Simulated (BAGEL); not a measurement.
# UHF/3-21G (density fitting with qzvpp-jkfit) run of SiHOF2 (SMILES O[Si](F)F)

Aim: the vertical doublet–quartet gap of SiHOF2 at UHF/3-21G (density fitting with qzvpp-jkfit), from 2 runs. 

The results are computed with BAGEL 1.2.2.

3 further runs of the same task are left out: 2 that didn't finish, 1 set aside as unsound or not needed.

### 1 The structure to begin with

The species is SiHOF2 (5 atoms), meant as a doublet with charge 0. As SMILES, `O[Si](F)F`. The shape is that of a PBE0-D4/def2-TZVP optimisation. This is one conformer, not always the lowest.

Bond lengths: O1–Si2 1.627 Å, Si2–F3 1.584 Å, Si2–F4 1.592 Å, O1–H5 0.959 Å. Angles: O1–Si2–F3 105.6°, O1–Si2–F4 111.0°, F3–Si2–F4 107.4°, Si2–O1–H5 118.5°.

### 2 The energy at UHF/3-21G (density fitting with qzvpp-jkfit)

File input.json:

```json
{ "bagel": [

{
  "title": "molecule",
  "basis": "3-21g",
  "df_basis": "qzvpp-jkfit",
  "angstrom": "true",
  "geometry": [
    { "atom": "O", "xyz": [       0.144800,       1.087900,      -0.214100 ] },
    { "atom": "Si", "xyz": [      -0.086900,      -0.365800,       0.478600 ] },
    { "atom": "F", "xyz": [       1.362100,      -0.934000,       0.772500 ] },
    { "atom": "F", "xyz": [      -0.797000,      -1.371300,      -0.531000 ] },
    { "atom": "H", "xyz": [      -0.623100,       1.583200,      -0.506000 ] }
  ]
},

{ "title": "uhf", "nopen": 1 },

{ "title": "print", "file": "orbitals.molden", "orbitals": "true" }

]}
```

The run is started by

```
$ BAGEL_NUM_THREADS=1 BAGEL input.json > input.out
```

Standard output:

```text
* using 1 threads per process

  ===============================================================
  ===============================================================

  *** Geometry ***

  { "atom" : "O", "xyz" : [      0.273632,      2.055833,     -0.404590 ] },
  { "atom" : "Si", "xyz" : [     -0.164217,     -0.691262,      0.904423 ] },
  { "atom" : "F", "xyz" : [      2.573996,     -1.765004,      1.459813 ] },
  { "atom" : "F", "xyz" : [     -1.506112,     -2.591381,     -1.003445 ] },
  { "atom" : "H", "xyz" : [     -1.177488,      2.991814,     -0.956201 ] },

  Number of auxiliary basis functions:      377

  Since a DF basis is specified, we compute 2- and 3-index integrals:
    o Being stored without compression. Storage requirement is 0.005 GB

  Number of basis functions:       42
  Number of electrons      :       41

    * METHOD: MOLECULE                             0.08

  *** Open-shell HF ***

  === Nuclear Repulsion ===
   177.1092874615

      * DIIS with orbital gradients will be used.

  === UHF iteration (3-21g) ===
      0       -560.13577505          0.07640577           0.03
      1       -560.29338860          0.04331893           0.03
      2       -560.33424379          0.02400624           0.03
      3       -560.35098141          0.00092722           0.03
      4       -560.35121784          0.00045555           0.03
      5       -560.35124722          0.00010112           0.03
      6       -560.35125251          0.00003077           0.03
      7       -560.35125338          0.00001329           0.03
      8       -560.35125356          0.00000552           0.03
      9       -560.35125358          0.00000170           0.03
     10       -560.35125358          0.00000058           0.03
     11       -560.35125358          0.00000034           0.03
     12       -560.35125358          0.00000016           0.03
     13       -560.35125358          0.00000006           0.03
     14       -560.35125358          0.00000003           0.03
     15       -560.35125358          0.00000002           0.03
     16       -560.35125358          0.00000001           0.03
    * SCF iteration converged.

    * S^2 (UHF) is 0.7536

    * Permanent dipole moment:
           (    1.157256,    -0.695296,    -0.401677) a.u.

    * METHOD: UHF                                  0.61

    * METHOD: PRINT                                0.00

  ===============================================================
```

Wall time 0.87 s (1 thread of Arm Neoverse V2, shared host).

### 3 The quartet

File job.json:

```json
{ "bagel" : [

{
  "title" : "molecule",
  "basis" : "3-21g",
  "df_basis" : "qzvpp-jkfit",
  "angstrom" : true,
  "geometry" : [
    { "atom" : "O", "xyz" : [    0.144800,    1.087900,   -0.214100 ] },
    { "atom" : "Si", "xyz" : [   -0.086900,   -0.365800,    0.478600 ] },
    { "atom" : "F", "xyz" : [    1.362100,   -0.934000,    0.772500 ] },
    { "atom" : "F", "xyz" : [   -0.797000,   -1.371300,   -0.531000 ] },
    { "atom" : "H", "xyz" : [   -0.623100,    1.583200,   -0.506000 ] }
  ]
},
{ "title" : "uhf", "nopen" : 3 },
{ "title" : "print", "file" : "orbitals.molden", "orbitals" : true }

]}
```

The run is started by

```
$ BAGEL_NUM_THREADS=1 BAGEL job.json > job.out
```

Standard output:

```text
* using 1 threads per process

  ===============================================================
  ===============================================================

  *** Geometry ***

  { "atom" : "O", "xyz" : [      0.273632,      2.055833,     -0.404590 ] },
  { "atom" : "Si", "xyz" : [     -0.164217,     -0.691262,      0.904423 ] },
  { "atom" : "F", "xyz" : [      2.573996,     -1.765004,      1.459813 ] },
  { "atom" : "F", "xyz" : [     -1.506112,     -2.591381,     -1.003445 ] },
  { "atom" : "H", "xyz" : [     -1.177488,      2.991814,     -0.956201 ] },

  Number of auxiliary basis functions:      377

  Since a DF basis is specified, we compute 2- and 3-index integrals:
    o Being stored without compression. Storage requirement is 0.005 GB

  Number of basis functions:       42
  Number of electrons      :       41

    * METHOD: MOLECULE                             0.08

  *** Open-shell HF ***

  === Nuclear Repulsion ===
   177.1092874615

      * DIIS with orbital gradients will be used.

  === UHF iteration (3-21g) ===
      0       -559.87172751          0.06079241           0.03
      1       -559.99524780          0.03670493           0.03
      2       -560.02711788          0.02065224           0.03
      3       -560.04058650          0.00118282           0.03
      4       -560.04115394          0.00047664           0.03
      5       -560.04124404          0.00031461           0.03
      6       -560.04130627          0.00020677           0.03
      7       -560.04133073          0.00015586           0.03
      8       -560.04134397          0.00013323           0.03
      9       -560.04135362          0.00011536           0.03
     10       -560.04136846          0.00008649           0.03
     11       -560.04137897          0.00005183           0.03
     12       -560.04138147          0.00003355           0.03
     13       -560.04138275          0.00001966           0.03
     14       -560.04138321          0.00000945           0.03
     15       -560.04138329          0.00000548           0.03
     16       -560.04138331          0.00000361           0.03
     17       -560.04138332          0.00000274           0.03
     18       -560.04138332          0.00000213           0.03
     19       -560.04138333          0.00000172           0.03
     20       -560.04138333          0.00000151           0.03
     21       -560.04138333          0.00000110           0.03
     22       -560.04138333          0.00000071           0.03
     23       -560.04138333          0.00000043           0.03
     24       -560.04138333          0.00000024           0.03
     25       -560.04138333          0.00000014           0.03
     26       -560.04138333          0.00000008           0.03
     27       -560.04138333          0.00000006           0.03
     28       -560.04138333          0.00000004           0.03
     29       -560.04138333          0.00000003           0.03
     30       -560.04138333          0.00000003           0.03
     31       -560.04138333          0.00000003           0.03
     32       -560.04138333          0.00000002           0.03
     33       -560.04138333          0.00000001           0.03
     34       -560.04138333          0.00000001           0.03
    * SCF iteration converged.

    * S^2 (UHF) is 3.7547

    * Permanent dipole moment:
           (    0.179940,    -0.322672,    -0.751622) a.u.

    * METHOD: UHF                                  1.20

    * METHOD: PRINT                                0.00

  ===============================================================
```

Run time: 1.4 s. Hardware: 1 thread of Arm Neoverse V2, shared host.

### 4 Summary of results

Level: UHF/3-21G (density fitting with qzvpp-jkfit).

```
                                        quantity          value
                           doublet: total energy  -560.35125 Eh
                          doublet: dipole moment         3.58 D
                                   doublet: ⟨S²⟩          0.754
                           quartet: total energy  -560.04138 Eh
                          quartet: dipole moment         2.13 D
                                   quartet: ⟨S²⟩          3.755
vertical energy of the quartet above the doublet       8.432 eV
```

What this shows: At this shape the quartet lies 8.43 eV (194 kcal/mol) above the doublet.
